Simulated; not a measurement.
# LuSb: the cost of one run

Computed with an electronic-structure code (plane waves, PAW, unless a step's input says otherwise).

2 further runs of the same task are left out: 2 that didn't finish.

### 1 The starting structure

Symmetry: Pm-3m, No. 221, cubic system. The conventional cell has a = 3.731 Å, b = 3.731 Å, c = 3.731 Å, α = 90.00°, β = 90.00°, γ = 90.00°. Lu (site symmetry m-3m) is surrounded by 8 Sb at 3.23 Å. Around Sb (site symmetry m-3m) lie 8 Lu at 3.23 Å.

As a file:

```
Lu Sb
1.0
     3.73115    0.00000    0.00000
     0.00000    3.73115    0.00000
     0.00000    0.00000    3.73115
Lu Sb
1 1
Cartesian
  0.0000 0.0000 0.0000
  1.8656 1.8656 1.8656
```

Cell and atoms come from an earlier r2SCAN relaxation. No run includes spin-orbit coupling, which matters for Lu, Sb.

### 2 PBE, anion s p, 4×4×4

input.yaml reads:

```yaml
crystal:
  lattice:
    - [3.7311542877, 0.0, 0.0]
    - [0.0, 3.7311542877, 0.0]
    - [0.0, 0.0, 3.7311542877]
  atoms:
    - { symbol: Lu, position: [0.0, 0.0, 0.0] }
    - { symbol: Sb, position: [0.5, 0.5, 0.5] }
kpoints:
  mp_grid: { grid: [6, 6, 6] }
  band_path:
    path:
      - [[0.0, 0.0, 0.0], [7.169610945537e-52, 0.5, -2.580876849239e-35], [0.5, 0.5, -1.290438424619e-35], [0.0, 0.0, 0.0], [0.5, 0.5, 0.5], [7.169610945537e-52, 0.5, -2.580876849239e-35]]
      - [[0.5, 0.5, 0.5], [0.5, 0.5, -1.290438424619e-35]]
    npoints: 10
hamiltonian:
  xc: pbe
scf:
  occupations: { method: fermi_dirac, width: 0.02 }
  n_extra_bands: 6
output:
  forces: false
  stress: false
  eigenvalues: true
  wannier:
    kmesh: [4, 4, 4]
    projections: [{ species: Sb, l: s, shell: 5 }, { species: Sb, l: p, shell: 5 }]
    minimise: true
    write_hr: true
    conv_tol: 1.0e-08
    max_iter: 3000
```

The run is started by

```bash
> dft run input.yaml --threads 4 --pin off --max-ram 3686MiB --backend cpu --events-out ev --progress --plain --runs-dir out
```

Q: Estimate wall time and peak memory on 4 threads of Arm Neoverse N1, shared host.

About 3.7 s, with a peak of 0.33 GiB.
